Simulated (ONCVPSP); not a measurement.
# Pseudopotential generation for Cu: ONCV, PBE

Do these settings give a usable potential? It is generated, then checked for transferability, scattering, ghosts and hardness.

The numbers are computed with ONCVPSP 4.0.1.1 (patched build) (PBE, scalar-relativistic, spin-unpolarised reference atom).

## (1) Settings

The settings as typed:

| Property | Result |
| --- | --- |
| element | copper (Cu, Z = 29) |
| type | optimised norm-conserving Vanderbilt (ONCV) |
| frozen core | [Ne] 3s2 |
| valence charge | 17 |
| reference configuration | 3p6 3d10 4s0.5 4p0.5 |
| partial waves | 4s: rc 2.20 bohr, ncon 4, nbas 8, qcut 3 1/bohr, 1 projector; 3p+4p: rc 1.05 bohr, ncon 4, nbas 7, qcut 16.1 1/bohr, 2 projectors; 3d: rc 1.25 bohr, ncon 4, nbas 9, qcut 10.3 1/bohr, 2 projectors, debl 3.3 Ha |
| local potential | polynomial inside 0.90 bohr (lpopt 5, dvloc0 -1 Ha) |
| core correction | polynomial model core, fcfact 0.5 |

## (2) Generating the potential

File Cu.dat:

```
# ATOM AND REFERENCE CONFIGURATION
# atsym  z   nc   nv     iexc    psfile
  Cu 29.00    4    4        4      upf
#
#   n    l    f
    1    0    2.00
    2    0    2.00
    2    1    6.00
    3    0    2.00
    3    1    6.00
    3    2   10.00
    4    0    0.50
    4    1    0.50
#
# PSEUDOPOTENTIAL AND OPTIMIZATION
# lmax
    2
#
#   l,   rc,      ep,       ncon, nbas, qcut
    0    2.20    0.00    4    8    3.00
    1    1.05    0.00    4    7   16.10
    2    1.25    0.00    4    9   10.30
#
# LOCAL POTENTIAL
# lloc, lpopt,  rc(5),   dvloc0
    4    5    0.90   -1.00
#
# VANDERBILT-KLEINMAN-BYLANDER PROJECTORs
# l, nproj, debl
    0    1    2.60
    1    2    1.80
    2    2    3.30
#
# MODEL CORE CHARGE
# icmod, fcfact, rcfact
    1    0.50    0.00
#
# LOG DERIVATIVE ANALYSIS
# epsh1, epsh2, depsh
   -4.00    5.00    0.02
#
# OUTPUT GRID
# rlmax, drl
    6.00    0.01
#
# TEST CONFIGURATIONS
# ncnf
    4
# nvcnf
#   n    l    f
    4
    3    1    6.00
    3    2   10.00
    4    0    1.00
    4    1    0.00
#
    4
    3    1    6.00
    3    2   10.00
    4    0    0.00
    4    1    0.00
#
    4
    3    1    6.00
    3    2    9.00
    4    0    0.00
    4    1    0.00
#
    4
    3    1    6.00
    3    2    9.00
    4    0    1.00
    4    1    0.00
#
```

On the command line:

```
oncvpsp.x < Cu.dat > Cu.out
```

The output, Cu.out (without the consistency checks and plot data):

```text
ONCVPSP  (Optimized Norm-Conservinng Vanderbilt PSeudopotential)
scalar-relativistic version 4.0.1.1, modified

#   n    l    f        energy (Ha)
    1    0    2.00    -3.2531653E+02
    2    0    2.00    -3.9084380E+01
    2    1    6.00    -3.3737658E+01
    3    0    2.00    -4.2573495E+00
    3    1    6.00    -2.6936304E+00
    3    2   10.00    -2.2711119E-01
    4    0    0.50    -1.9908346E-01
    4    1    0.50    -4.6691018E-02

Reference configufation results
  iterations    34
  all-electron total energy (Ha)   -1.65477534D+03

Begin loop to  construct optimized pseudo wave functions
and semi-local pseudopoentials for all angular momenta

Calculating optimized projector #   1

 for l=   0

    Fraction of norm inside rc  0.324889
    Optimizing pswf for qcut=   3.00 a_B^-1,  ecut=   4.49 Ha
    Residual kinetic energy error=  1.20D-03 Ha

    Energy error per electron        Cutoff
         Ha          eV             Ha
         0.01000     0.27211        2.59
         0.00100     0.02721        4.92
         0.00010     0.00272       28.47
         0.00001     0.00027       36.28

Calculating optimized projector #   1

 for l=   1

    Fraction of norm inside rc  0.846913
    Optimizing pswf for qcut=  16.08 a_B^-1,  ecut= 129.36 Ha
    Residual kinetic energy error=  5.06D-08 Ha

    Energy error per electron        Cutoff
         Ha          eV             Ha
         0.01000     0.27211       35.58
         0.00100     0.02721       44.55
         0.00010     0.00272       55.06
         0.00001     0.00027       92.01

Calculating optimized projector #   2

 for l=   1

    Fraction of norm inside rc  0.007790
    Optimizing pswf for qcut=  16.08 a_B^-1,  ecut= 129.36 Ha
    Residual kinetic energy error=  6.17D-10 Ha

    Energy error per electron        Cutoff
         Ha          eV             Ha
         0.01000     0.27211       17.52
         0.00100     0.02721       29.20
         0.00010     0.00272       39.09
         0.00001     0.00027       47.79

   Wellstate for l =  2  n =  5
     eigenvalue =   3.0729
     asymptotic potential =   3.5729
     half-point radius =  2.8149

Calculating optimized projector #   1

 for l=   2

    Fraction of norm inside rc  0.731016
    Optimizing pswf for qcut=  10.31 a_B^-1,  ecut=  53.14 Ha
    Residual kinetic energy error=  6.00D-04 Ha

    Energy error per electron        Cutoff
         Ha          eV             Ha
         0.01000     0.27211       43.81
         0.00100     0.02721       51.61
         0.00010     0.00272      171.98
         0.00001     0.00027      247.92

Calculating optimized projector #   2

 for l=   2

    Fraction of norm inside rc  0.084586
    Optimizing pswf for qcut=  10.31 a_B^-1,  ecut=  53.14 Ha
    Residual kinetic energy error=  1.56D-03 Ha

    Energy error per electron        Cutoff
         Ha          eV             Ha
         0.01000     0.27211       45.50
         0.00100     0.02721       55.77
         0.00010     0.00272      178.37
         0.00001     0.00027      250.00

Construct Vanderbilt / Kleinmman-Bylander projectors

B matrix Hermiticity error, ll=   1
   1   2    1.4383E-04

  Orthonormal projector coefficients  5.0737E+00  6.0232E-01

B matrix Hermiticity error, ll=   2
   1   2   -3.5484E-04

  Orthonormal projector coefficients -8.3802E+00 -3.6059E+00

Model core correction analysis
  based on d2Exc/dn_idn_j

d2excae - all-electron derivatives

   -3.842796D-02   -2.735438D-02   -1.980206D-03   -4.921996D-04
   -2.736339D-02   -2.452033D-02   -4.817868D-03   -1.062713D-03
   -2.039287D-03   -5.208108D-03   -8.266617D-03   -1.995902D-03
   -5.165455D-04   -1.266391D-03   -2.288819D-03   -5.735606D-04

d2excps - pseudofunction derivatives with no core correction

   -4.483262D-02   -3.136380D-02   -1.771625D-03   -5.989951D-04
   -3.137306D-02   -2.764121D-02   -4.893906D-03   -1.085828D-03
   -1.831985D-03   -5.292791D-03   -8.255762D-03   -1.999976D-03
   -6.238843D-04   -1.293988D-03   -2.299357D-03   -5.857821D-04

rms 2nd derivative error    2.278109E-03

Polynomial model core charge

d2excps - pseudofunction derivatives with core correction

   -3.759689D-02   -2.821696D-02   -1.689533D-03   -5.007584D-04
   -2.822587D-02   -2.548011D-02   -4.778411D-03   -1.045990D-03
   -1.748591D-03   -5.168643D-03   -8.111119D-03   -1.967473D-03
   -5.250954D-04   -1.249633D-03   -2.260370D-03   -5.747129D-04

rms 2nd derivative error    4.540363E-04

Pseudoatom total energy -146.589978

Diagnostic tests using Vanderbilt-Kleinman-Bylander pseudopotentials
  1 or more projectors used as specified by nproj input data

   l    rcore       rmatch      e in        delta e   norm test  slope test

   0   2.2090325   2.2761035  -0.1990835  -0.0000006   0.9999998   1.0000426

   1   1.0520890   1.0840327  -2.6936304   0.0000100   1.0001936   1.0002244
   1   1.0520890   1.0840327  -0.0466910   0.0000032   1.0001709   1.0001079

   2   1.2513936   1.2893886  -0.2271112  -0.0000054   1.0001212   1.0001262
   2   1.2513936   1.2893886   3.0728888   0.0000849   1.0002588   1.0002588

 Testing for bound ghosts
   n   l    E NL Schr. Eq   E Basis Diag.   E Cutoff

       0                       -6.002827     38.23  WARNING - GHOST(-)
   1   0       -0.199084       -0.192646     38.23

   2   1       -2.693620       -2.693453    201.53
   3   1       -0.046688        0.553259    201.53

   3   2       -0.227117       -0.219733    283.02

 Testing for highly-localized positive-energy ghosts
       l    <radius>/rc     E Basis Diag.   E Cutoff

Test configuration 0

   n   l     f        eae           eps        diff
   1   0  2.0000 -325.31653246
   2   0  2.0000  -39.08438029
   2   1  6.0000  -33.73765802
   3   0  2.0000   -4.25734952
   3   1  6.0000   -2.69363044   -2.69362042    1.00D-05
   3   2 10.0000   -0.22711119   -0.22711656   -5.37D-06
   4   0  0.5000   -0.19908346   -0.19908406   -5.95D-07
   4   1  0.5000   -0.04669102   -0.04668779    3.23D-06

    Total energies and differences
      AE_ref= -1.65477534D+03  AE_tst= -1.65477534D+03  dif=  0.00D+00
      PS_ref= -1.46589978D+02  PS_tst= -1.46589978D+02  dif= -5.26D-12
      PSP excitation error=  5.26D-12

Test configuration 1

   n   l     f        eae           eps        diff
   1   0  2.0000 -325.27451999
   2   0  2.0000  -39.04522397
   2   1  6.0000  -33.69828223
   3   0  2.0000   -4.21529237
   3   1  6.0000   -2.65123870   -2.65215560   -9.17D-04
   3   2 10.0000   -0.18516466   -0.18526056   -9.59D-05
   4   0  1.0000   -0.16941097   -0.16928965    1.21D-04

    Total energies and differences
      AE_ref= -1.65477534D+03  AE_tst= -1.65484922D+03  dif= -7.39D-02
      PS_ref= -1.46589978D+02  PS_tst= -1.46663794D+02  dif= -7.38D-02
      PSP excitation error= -6.44D-05

Test configuration 2

   n   l     f        eae           eps        diff
   1   0  2.0000 -325.59186900
   2   0  2.0000  -39.35290449
   2   1  6.0000  -34.00678728
   3   0  2.0000   -4.53200588
   3   1  6.0000   -2.96913099   -2.96793883    1.19D-03
   3   2 10.0000   -0.50194273   -0.50200361   -6.09D-05

    Total energies and differences
      AE_ref= -1.65477534D+03  AE_tst= -1.65454971D+03  dif=  2.26D-01
      PS_ref= -1.46589978D+02  PS_tst= -1.46364304D+02  dif=  2.26D-01
      PSP excitation error= -4.18D-05

Test configuration 3

psatom: WARNING lschvkbb convergence error n,l,iter=   3   1   4
ea(ii),et,emin,emax -5.114502E-02 -5.625952E-02 -5.625952E-02 -5.625952E-02
run_config: WARNING for fully non-local PS atom, stg. 1
 WARNING no output for configuration 4

Test configuration 4

   n   l     f        eae           eps        diff
   1   0  2.0000 -325.81263456
   2   0  2.0000  -39.59730067
   2   1  6.0000  -34.24885343
   3   0  2.0000   -4.75494132
   3   1  6.0000   -3.18662909   -3.18813986   -1.51D-03
   3   2  9.0000   -0.69298089   -0.69193203    1.05D-03
   4   0  1.0000   -0.49961358   -0.49917672    4.37D-04

    Total energies and differences
      AE_ref= -1.65477534D+03  AE_tst= -1.65442365D+03  dif=  3.52D-01
      PS_ref= -1.46589978D+02  PS_tst= -1.46238549D+02  dif=  3.51D-01
      PSP excitation error=  2.61D-04
```

Run time: 3 s. Hardware: 1 thread of Intel Xeon 6975P-C, shared host.

Partial waves on a coarse radial grid (AE all-electron, PS pseudo):

```tsv
r (bohr)	3p AE	3p PS	3d AE	3d PS
0.110	-0.6434	0.1060	0.1269	0.0197
0.220	-0.2703	0.3830	0.4456	0.1385
0.330	0.4604	0.7281	0.7275	0.3837
0.440	0.9798	1.0244	0.8978	0.6956
0.550	1.2110	1.1928	0.9671	0.9637
0.660	1.2352	1.2190	0.9675	1.0998
0.770	1.1443	1.1385	0.9287	1.0914
0.880	1.0033	1.0022	0.8709	0.9865
0.990	0.8504	0.8503	0.8061	0.8536
1.100	0.7051	0.7050	0.7407	0.7482
1.210	0.5759	0.5758	0.6779	0.6779
1.320	0.4654	0.4653	0.6194	0.6193
1.430	0.3732	0.3731	0.5656	0.5655
1.540	0.2976	0.2975	0.5165	0.5164
1.650	0.2362	0.2362	0.4719	0.4719
1.760	0.1869	0.1868	0.4315	0.4315
1.870	0.1475	0.1474	0.3949	0.3949
1.980	0.1161	0.1161	0.3618	0.3618
2.090	0.0912	0.0912	0.3317	0.3317
2.200	0.0716	0.0716	0.3044	0.3044
2.310	0.0561	0.0561	0.2796	0.2796
2.420	0.0439	0.0439	0.2570	0.2570
2.530	0.0344	0.0344	0.2364	0.2364
2.640	0.0269	0.0269	0.2176	0.2176
2.750	0.0210	0.0210	0.2004	0.2004
2.860	0.0164	0.0164	0.1847	0.1847
```

Densities times 4π (e/bohr³); a dash where the program caps the true core:

```tsv
r (bohr)	pseudo valence	true core	model core
0.110	5.906	–	446
0.330	42.78	114	102.9
0.550	58.97	13.17	13.17
0.770	33.24	4.758	4.758
0.990	11.9	1.354	1.354
1.210	4.543	0.3431	0.3431
1.430	2.029	0.08345	0.08345
1.650	1.005	0.02006	0.02006
1.870	0.5482	0.004818	0.004818
2.090	0.3226	0.001163	0.001163
2.310	0.2013	0.0002824	0.0002824
2.530	0.1314	6.899e-05	6.899e-05
2.750	0.08895	1.699e-05	1.699e-05
```

## (3) Transferability, from the output's test configurations

1 test gave no usable energy difference (3p6 3d9 4s0 4p0).

The tests as a table, with energies relative to 3p6 3d10 4s0.5 4p0.5.

```tsv
valence configuration	charge	ΔE all-electron (eV)	error AE − PS (meV)
3p6 3d10 4s1 4p0	0	-2.010	-1.8
3p6 3d10 4s0 4p0	+1	6.140	-1.1
3p6 3d9 4s1 4p0	+1	9.570	+7.1
```

## (4) Logarithmic derivatives

Taken from the files of the generation run. The phase is arctan(r·R′/R) of the radial function R, unwrapped, with energies in Ha. A pole is an energy at which the radial function vanishes at the test radius. The pseudo phase is shifted by a multiple of π to meet the all-electron one at the reference energy. Levels narrower than the energy grid can be missing from the poles. The last column is the largest difference on the grid between −0.5 and +0.5 Ha.

```tsv
channel	radius (bohr)	reference (Ha)	poles AE	poles PS	window around the reference with phases within 0.05 rad (Ha)	largest difference near zero (rad)
s	2.24	-0.20	1.19	1.06, 3.98	below 1.4	0.006
p	1.06	-0.05	-0.99	-0.99	the whole range	0.000
d	1.27	-0.23	0.71	0.71	the whole range	0.000
```

Phases (rad) along the scan:

```tsv
E (Ha)	s AE	s PS	d AE	d PS
-3.98	1.372	1.366	1.183	1.183
-3.50	1.350	1.347	1.143	1.143
-3.02	1.323	1.321	1.089	1.089
-2.54	1.287	1.284	1.011	1.011
-2.06	1.233	1.230	0.885	0.885
-1.58	1.139	1.135	0.652	0.652
-1.10	0.935	0.928	0.154	0.154
-0.62	0.291	0.283	-0.647	-0.647
-0.14	-0.889	-0.889	-1.185	-1.185
0.34	-1.326	-1.332	-1.447	-1.447
0.82	-1.492	-1.508	-1.600	-1.600
1.30	-1.591	-1.631	-1.713	-1.713
1.78	-1.676	-1.796	-1.815	-1.815
2.26	-1.781	-2.577	-1.925	-1.925
2.74	-1.978	-4.351	-2.065	-2.065
3.22	-2.667	-4.585	-2.268	-2.268
3.70	-4.014	-4.675	-2.591	-2.591
4.18	-4.396	-4.737	-3.077	-3.075
4.66	-4.528	-4.795	-3.592	-3.589
```

## (5) Convergence and ghost test

From the same output: the cutoffs (Ha) at which the residual kinetic energy of the hardest occupied pseudo-wave falls to 1 and 0.1 mHa per electron are 52 Ha and 172 Ha.

The program's own ghost test: GHOST(-) flagged for s at -163.3 eV; no localised positive-energy state flagged.

Cutoff (Ha) at which the first wave of each channel reaches a given error (Ha per electron):

```tsv
error	s	p	d
1.0e-02	2.6	35.6	43.8
3.2e-03	3.6	40.3	47.5
1.0e-03	4.9	44.5	51.6
3.2e-04	11.1	48.6	70.5
1.0e-04	28.5	55.1	172.0
3.2e-05	33.0	81.1	198.5
1.0e-05	36.3	92.0	247.9
```

## (6) What came out

```
                                                quantity                                            value
  cutoffs for 1 and 0.1 mHa per electron, occupied waves                                 52 Ha and 172 Ha
                                            bound ghosts                                  s at -163.35 eV
                                          GHOST(+) flags                               none at low energy
                            largest test error (AE − PS)  +7.1 meV, for 3p6 3d9 4s1 4p0 (1 test unsolved)
largest phase difference near zero energy, channels read                                        0.006 rad
 rms error of d²Exc/dn², without and with the model core                                2.28 and 0.45 mHa
```

In words: A bound ghost (s) makes it unfit for use: electrons can fall into a state that the atom doesn't have. By total energies transferability is good where solved: the largest error is 7.1 meV on 9.6 eV, for 3p6 3d9 4s1 4p0. Atomic tests can pass in spite of a ghost, since they solve only for the levels asked. Of the tests 1 gave no usable energy difference, which is a warning in itself. The potential is hard: the looser tolerance needs 52 Ha. The tighter tolerance needs 172 Ha, and converged work needs a cutoff nearer that. At the looser tolerance the 3d wave is the slowest; 3p needs 45 Ha. Near zero energy the phases of the channels with partial waves agree within 0.006 rad. All of this concerns the isolated atom, not yet a solid.
